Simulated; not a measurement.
# 8 CH3Cl in a periodic box: molecular dynamics, part 2 of 3

Purpose: to see how the packed molecules move, order and perhaps react. The start is relaxed first. Runs: 300 steps of 0.5 fs under a Langevin thermostat at 250 K; 400 steps of 0.5 fs under a Langevin thermostat at 250 K. The molecules were packed at random to 1.139 g/cm³.

DFT PBE+D3(BJ), plane waves, PAW, scalar-relativistic, no spin polarisation. Earlier steps stand in the parts before.

### 4 Run 1

300 steps of 0.5 fs under a Langevin thermostat at 250 K, from the relaxed start. H is given a mass of 2.014 u.

The input, input.yaml:

```yaml
accuracy: low
crystal:
  lattice:
    - [8.381516, 0.0, 0.0]
    - [0.0, 8.381516, 0.0]
    - [0.0, 0.0, 8.381516]
  atoms:
    - { symbol: C, position: [0.1890605, 0.06606082, 0.70988767] }
    - { symbol: Cl, position: [0.40474775, 0.06817684, 0.71937998] }
    - { symbol: H, position: [0.15099262, 0.18355724, 0.66850231] }
    - { symbol: H, position: [0.15208022, -0.02648124, 0.62551806] }
    - { symbol: H, position: [0.14213306, 0.0405506, 0.82918173] }
    - { symbol: C, position: [0.1350301, 0.61626078, 0.90276958] }
    - { symbol: Cl, position: [-0.04167985, 0.62494533, 1.02472709] }
    - { symbol: H, position: [0.21535524, 0.71291306, 0.94047616] }
    - { symbol: H, position: [0.19127362, 0.50011683, 0.92153898] }
    - { symbol: H, position: [0.09858415, 0.62949495, 0.77747453] }
    - { symbol: C, position: [0.81597909, 0.1110115, 0.07913377] }
    - { symbol: Cl, position: [0.79813259, 0.10502325, 0.29412026] }
    - { symbol: H, position: [0.81820762, 0.23619076, 0.04277878] }
    - { symbol: H, position: [0.92694093, 0.05023702, 0.04632411] }
    - { symbol: H, position: [0.71306878, 0.04906912, 0.02804057] }
    - { symbol: C, position: [0.72872332, 0.67910891, 0.42569493] }
    - { symbol: Cl, position: [0.8282132, 0.70158998, 0.61586221] }
    - { symbol: H, position: [0.60887022, 0.63318512, 0.44896783] }
    - { symbol: H, position: [0.72399134, 0.79685549, 0.36845959] }
    - { symbol: H, position: [0.79737361, 0.59388696, 0.35341646] }
    - { symbol: C, position: [0.21715704, 0.52823596, 0.35046857] }
    - { symbol: Cl, position: [0.31591028, 0.47141557, 0.53297755] }
    - { symbol: H, position: [0.20842753, 0.65843333, 0.34683652] }
    - { symbol: H, position: [0.29109518, 0.48592939, 0.25132318] }
    - { symbol: H, position: [0.09847889, 0.47320112, 0.34896505] }
    - { symbol: C, position: [0.55504888, 0.5267783, 0.89298886] }
    - { symbol: Cl, position: [0.52805356, 0.61285572, 1.08647981] }
    - { symbol: H, position: [0.47141606, 0.58369545, 0.81058554] }
    - { symbol: H, position: [0.6772912, 0.55269213, 0.85633456] }
    - { symbol: H, position: [0.5331689, 0.39824155, 0.90077053] }
    - { symbol: C, position: [0.25174291, 0.12199714, 0.27584431] }
    - { symbol: Cl, position: [0.31007163, -0.06619104, 0.19338914] }
    - { symbol: H, position: [0.25290286, 0.21043442, 0.1786543] }
    - { symbol: H, position: [0.13096576, 0.10962222, 0.32483492] }
    - { symbol: H, position: [0.33797726, 0.15451583, 0.36941192] }
    - { symbol: C, position: [0.82326111, 0.31601838, 0.65057198] }
    - { symbol: Cl, position: [0.81199927, 0.10149227, 0.67339793] }
    - { symbol: H, position: [0.70421871, 0.35876287, 0.61856447] }
    - { symbol: H, position: [0.86354039, 0.36797269, 0.7631808] }
    - { symbol: H, position: [0.90824006, 0.34127377, 0.55493114] }
basis:
  ecutwfc: 420.0
kpoints:
  mp_grid: { grid: [1, 1, 1] }
hamiltonian:
  xc: pbe
  dispersion: d3bj
scf:
  occupations: { method: fermi_dirac, width: 0.05 }
  lower_state_search: "off"
md:
  timestep: 0.5
  n_steps: 300
  ensemble: nvt_langevin
  temperature: 250.0
  initial_velocities: maxwell_boltzmann
  seed: 346327
  friction: 0.02
  masses: [{ species: H, mass: 2.014 }]
```

On the command line:

```console
dft run input.yaml --threads 1 --pin off --max-ram 3072MiB --backend cpu --events-out ev --progress --plain --runs-dir out
```

Output (excerpt; [...] marks lines left out):

```text
Warning: md: disabling space-group detection — thermal motion breaks the input geometry's symmetry, so no spatial operation reduces the k-mesh or symmetrises the density; time reversal is kept, so that k and −k are solved as one point where they differ and the mesh holds both, and exact [...]
Warning: RAYON_NUM_THREADS=1 ignored (pool sized by the plan → 1); use --threads N
[...]
Pseudopotentials: kind: paw
Pseudopotential: C, paw, valence charge 4, recommended cutoff 420 eV (normal), C.paw
Pseudopotential: Cl, paw, valence charge 7, recommended cutoff 420 eV (normal), Cl.paw
[...]
Bands: 96, of which v1, the nominal top of the filled ones, is band 56 counted from 1 (55 counted from 0)
Symmetry: 1 space group operations
k-points: 1
[...]
SCF iter   1: F=—  HF=-11036.757874 eV  |F-HF|=—  |Δ(HF+E_count)|=         —  Δρ=2.04e-3  dr2=3.37e-2  ethr=1.77e-3  ⟨swp⟩=7.0  Hψ=487  notcnv=0  defer=18
[...]
md step     0: t =     0.00 fs  T =   243.7 K  F+E_penalty+E_count = -11036.75613943 eV  E_kin = 1.260285 eV  (8 SCF iters)
[...]
md step     5: t =     2.50 fs  T =   185.6 K  F+E_penalty+E_count = -11036.45152520 eV  E_kin = 0.959697 eV  (5 SCF iters)
md step     6: t =     3.00 fs  T =   170.5 K  F+E_penalty+E_count = -11036.37444533 eV  E_kin = 0.881449 eV  (5 SCF iters)
```

### 5 The log goes on: dynamics from the start

The log, continued (excerpt; [...] marks lines left out):

```text
md step     7: t =     3.50 fs  T =   164.3 K  F+E_penalty+E_count = -11036.31650132 eV  E_kin = 0.849554 eV  (4 SCF iters)
[...]
md step    24: t =    12.00 fs  T =   145.1 K  F+E_penalty+E_count = -11035.98779945 eV  E_kin = 0.750317 eV  (4 SCF iters)
[...]
md step    41: t =    20.50 fs  T =   217.6 K  F+E_penalty+E_count = -11036.22599120 eV  E_kin = 1.124840 eV  (4 SCF iters)
[...]
  atom   3  H     -0.04096560    -0.61237643     0.72224500
  atom   4  H      0.08162936     0.81030155     0.05774024
  atom   5  H      0.36205745     0.00942246    -0.23347890
  atom   6  C     -0.71163806    -1.33442062    -0.56457999
  atom   7  Cl    -0.54623910     0.43273693     0.51801258
  atom   8  H      0.26531897    -0.07532833     0.00604981
[...]
--- MD trajectory: 300 steps, t = 0.0 → 150.0 fs ---
  final state: T = 242.1 K   F+E_penalty+E_count = -11035.78025498 eV   E_kin = 1.251567 eV
```

Wall time 15 min (1 thread of Arm Neoverse V1, shared host); peak memory 0.57 GiB.

### 6 The trajectory

The trajectory, every 22 steps (energies from step 0); msd is the mean square displacement from the start, the centre of mass held:

```
time (fs)  T (K)  potential energy change (meV/atom)  msd H (Å²)  msd C (Å²)  msd Cl (Å²)
      0.0    244                                 0.0       0.000       0.000        0.000
     11.0    140                                20.0       0.014       0.002        0.002
     22.0    270                                12.1       0.025       0.008        0.006
     33.0    212                                19.7       0.049       0.021        0.012
     44.0    225                                21.3       0.086       0.034        0.020
     55.0    229                                21.1       0.127       0.049        0.030
     66.0    257                                20.5       0.145       0.066        0.041
     77.0    224                                23.4       0.183       0.077        0.052
     88.0    231                                22.7       0.217       0.096        0.062
     99.0    260                                22.6       0.257       0.116        0.072
    110.0    258                                24.7       0.293       0.133        0.085
    121.0    193                                26.0       0.298       0.154        0.094
    132.0    200                                23.4       0.311       0.172        0.099
    143.0    243                                22.4       0.350       0.177        0.106
    150.0    242                                24.4       0.350       0.183        0.112
```

time (fs), T (K) and a bar:
```
      0.0        244 #######################
      6.5        175 ######
     13.0        151 
     19.5        201 ############
     26.0        231 ####################
     32.5        209 ##############
     39.0        218 #################
     45.5        236 #####################
     52.0        247 ########################
     58.5        198 ############
     65.0        250 #########################
     71.5        271 ##############################
     78.5        240 ######################
     85.0        234 #####################
     91.5        249 #########################
     98.0        246 ########################
    104.5        217 #################
    111.0        243 #######################
    117.5        250 #########################
    124.0        245 #######################
    130.5        182 ########
    137.0        205 #############
    143.5        240 ######################
    150.0        242 #######################
```

Pair distribution over the second half of the run:

```
r (Å)  g H–H  g C–H  g Cl–H
 0.68   0.00   0.00    0.00
 0.84   0.00   0.00    0.00
 1.00   0.00  12.89    0.00
 1.16   0.00  17.73    0.00
 1.32   0.00   0.00    0.00
 1.48   0.00   0.00    0.00
 1.64   0.93   0.00    0.00
 1.80   6.09   0.00    0.00
 1.96   0.84   0.00    0.00
 2.12   0.13   0.00    0.02
 2.28   0.24   0.00    2.73
 2.44   0.27   0.00    3.65
 2.60   0.88   0.04    0.65
 2.76   0.99   0.36    0.93
 2.92   0.99   0.78    0.82
 3.08   0.69   0.75    1.41
 3.24   0.71   0.73    1.22
 3.40   0.93   1.09    0.85
 3.56   0.89   1.41    0.98
 3.72   0.73   1.06    0.85
 3.88   0.75   1.10    0.91
 4.04   0.96   0.89    1.19
```

First peaks of g(r) (not always the tallest), and, where a minimum follows, the mean number of second-named atoms round a first-named one up to the next minimum:

```
pair  peak (Å)  height  minimum (Å)  neighbours
 H–H      1.80     6.1         2.04         2.0
 C–H      1.08    27.7         1.32         3.0
Cl–H      2.36     4.6         2.60         3.2
```

### 7 Positions and forces

Positions (Å) and forces (eV/Å):

```xyz
40
Lattice="8.382 0.000 0.000 0.000 8.382 0.000 0.000 0.000 8.382" Properties=species:S:1:pos:R:3:forces:R:3 pbc="T T T" time_fs=75.0 T=216 dE=0.9519
C     1.625    0.326    5.832   -0.303    2.042   -0.694
Cl    3.407    0.437    6.035    0.263   -0.032   -0.297
H     1.268    1.244    5.231    0.611   -1.130    1.052
H     1.345   -0.533    5.243   -0.014   -0.629    0.085
H     1.248    0.353    6.853   -0.468   -0.223   -0.106
C     1.245    5.017    7.556   -0.490    0.311   -0.993
Cl   -0.384    5.503    8.352    1.175   -0.524   -0.468
H     1.985    5.657    8.059   -0.006   -0.423    0.021
H     1.417    3.914    7.644   -0.200    0.858    0.299
H     1.236    5.271    6.439   -0.306   -0.238    1.425
C     6.450    0.909    0.555   -1.607   -2.070   -1.010
Cl    6.682    0.855    2.301    0.251    0.363    0.640
H     6.449    1.896    0.162    0.168    1.198   -0.069
H     7.230    0.303    0.047   -0.452    0.187    0.301
H     5.395    0.468    0.356    1.666    0.463    0.127
C     6.180    6.081    3.748    1.881   -0.036   -0.346
Cl    7.093    5.949    5.287   -0.251    0.013    0.360
H     5.253    5.567    3.779   -0.986   -0.506    0.261
H     6.112    7.131    3.533   -0.386    0.482   -0.139
H     6.872    5.626    3.031   -0.348   -0.033   -0.275
C     1.761    4.248    2.913   -0.702   -0.578   -0.128
Cl    2.702    3.756    4.351   -0.109    0.265    0.003
H     1.575    5.313    2.859   -0.161    0.381    0.478
H     2.331    4.013    2.043    0.765   -0.281   -0.671
H     0.836    3.643    2.839    0.186    0.379    0.350
C     4.769    4.580    7.551    1.901   -1.961    0.224
Cl    4.550    5.428    9.109    0.123   -0.205   -0.408
H     4.401    5.140    6.724   -0.381    0.821   -0.548
H     5.896    4.355    7.378   -1.722    0.713    0.472
H     4.276    3.581    7.561   -0.013    0.556    0.265
C     2.083    0.974    2.352    0.492   -0.091   -1.270
Cl    2.614   -0.673    1.805   -0.006   -0.044    0.162
H     2.240    1.582    1.375   -0.308   -0.428    1.976
H     1.028    0.849    2.626    0.092    0.363   -0.140
H     2.715    1.224    3.233   -0.307    0.215   -0.777
C     7.076    2.691    5.548   -0.674   -0.289    1.632
Cl    6.807    0.897    5.625    0.145   -0.057   -0.018
H     6.084    3.135    5.690    0.235    0.070   -0.228
H     7.742    2.994    6.376   -0.216   -0.192   -0.294
H     7.502    2.930    4.615    0.463    0.291   -1.256
40
Lattice="8.382 0.000 0.000 0.000 8.382 0.000 0.000 0.000 8.382" Properties=species:S:1:pos:R:3:forces:R:3 pbc="T T T" time_fs=150.0 T=242 dE=0.9759
C     1.772    0.272    5.871   -0.213   -0.322   -0.567
Cl    3.576    0.222    6.081   -0.273    0.175    0.092
H     1.581    1.011    5.052   -0.041   -0.612    0.722
H     1.461   -0.762    5.581    0.082    0.810    0.058
H     1.256    0.553    6.805    0.362    0.009   -0.234
C     1.156    4.982    7.865   -0.712   -1.334   -0.565
Cl   -0.394    5.580    8.475   -0.546    0.433    0.518
H     1.951    5.629    8.229    0.265   -0.075    0.006
H     1.179    3.918    8.217    0.576    0.798   -0.155
H     1.032    4.951    6.764    0.505    0.169    0.323
C     6.064    1.011    0.481   -0.307   -2.675    0.844
Cl    6.651    0.913    2.238   -0.253    0.017   -0.568
H     5.979    2.030    0.266   -0.289    1.696   -0.398
H     6.827    0.530   -0.160   -0.325    0.156    0.423
H     5.076    0.440    0.433    1.212    0.801    0.015
C     6.018    5.920    3.910    0.472    0.496   -0.451
Cl    7.170    6.179    5.311   -0.592   -0.195   -0.691
H     5.256    5.250    4.221   -0.731   -0.808    0.661
H     5.497    6.856    3.622    0.752   -0.171    0.119
H     6.551    5.420    3.079    0.045    0.554    0.232
C     2.053    4.219    2.712   -1.963   -0.886    0.130
Cl    2.814    3.683    4.203    0.325   -0.062    0.590
H     1.602    5.181    2.845    0.029    0.928    0.212
H     2.755    4.235    1.916    0.707   -0.066   -0.704
H     1.175    3.550    2.503    0.787    0.159   -0.014
C     4.665    4.652    7.462   -0.866   -0.056    0.143
Cl    4.641    5.524    9.056    0.293   -0.463   -0.306
H     4.008    5.295    6.823    0.413   -0.829    0.213
H     5.698    4.700    7.098   -0.121   -0.139    0.074
H     4.279    3.588    7.619    0.451    1.332   -0.313
C     2.028    0.837    2.287    0.040   -1.667    0.426
Cl    2.855   -0.698    1.790    0.224   -0.095    0.083
H     2.213    1.461    1.425   -0.605    0.570   -0.079
H     1.015    0.432    2.505    0.270    1.137   -0.356
H     2.543    1.185    3.185   -0.064    0.158   -0.113
C     7.150    2.734    5.521   -0.968   -0.602    0.367
Cl    6.837    0.902    5.735    0.414    1.133   -0.664
H     6.190    3.233    5.414   -0.278   -0.226   -0.492
H     7.516    3.108    6.452    0.706    0.042    0.791
H     7.820    2.956    4.705    0.218   -0.291   -0.371
```

Reading of run 1. Against a set 250 K the second half averages 228 K with a spread of 22 K (in equilibrium 40 atoms would scatter by about 32 K, over a far longer run). Over the second half H atoms stand 0.5 Å (root mean square) from where they began, and the farthest move is 1.1 Å.

[end of part 2 of 3]
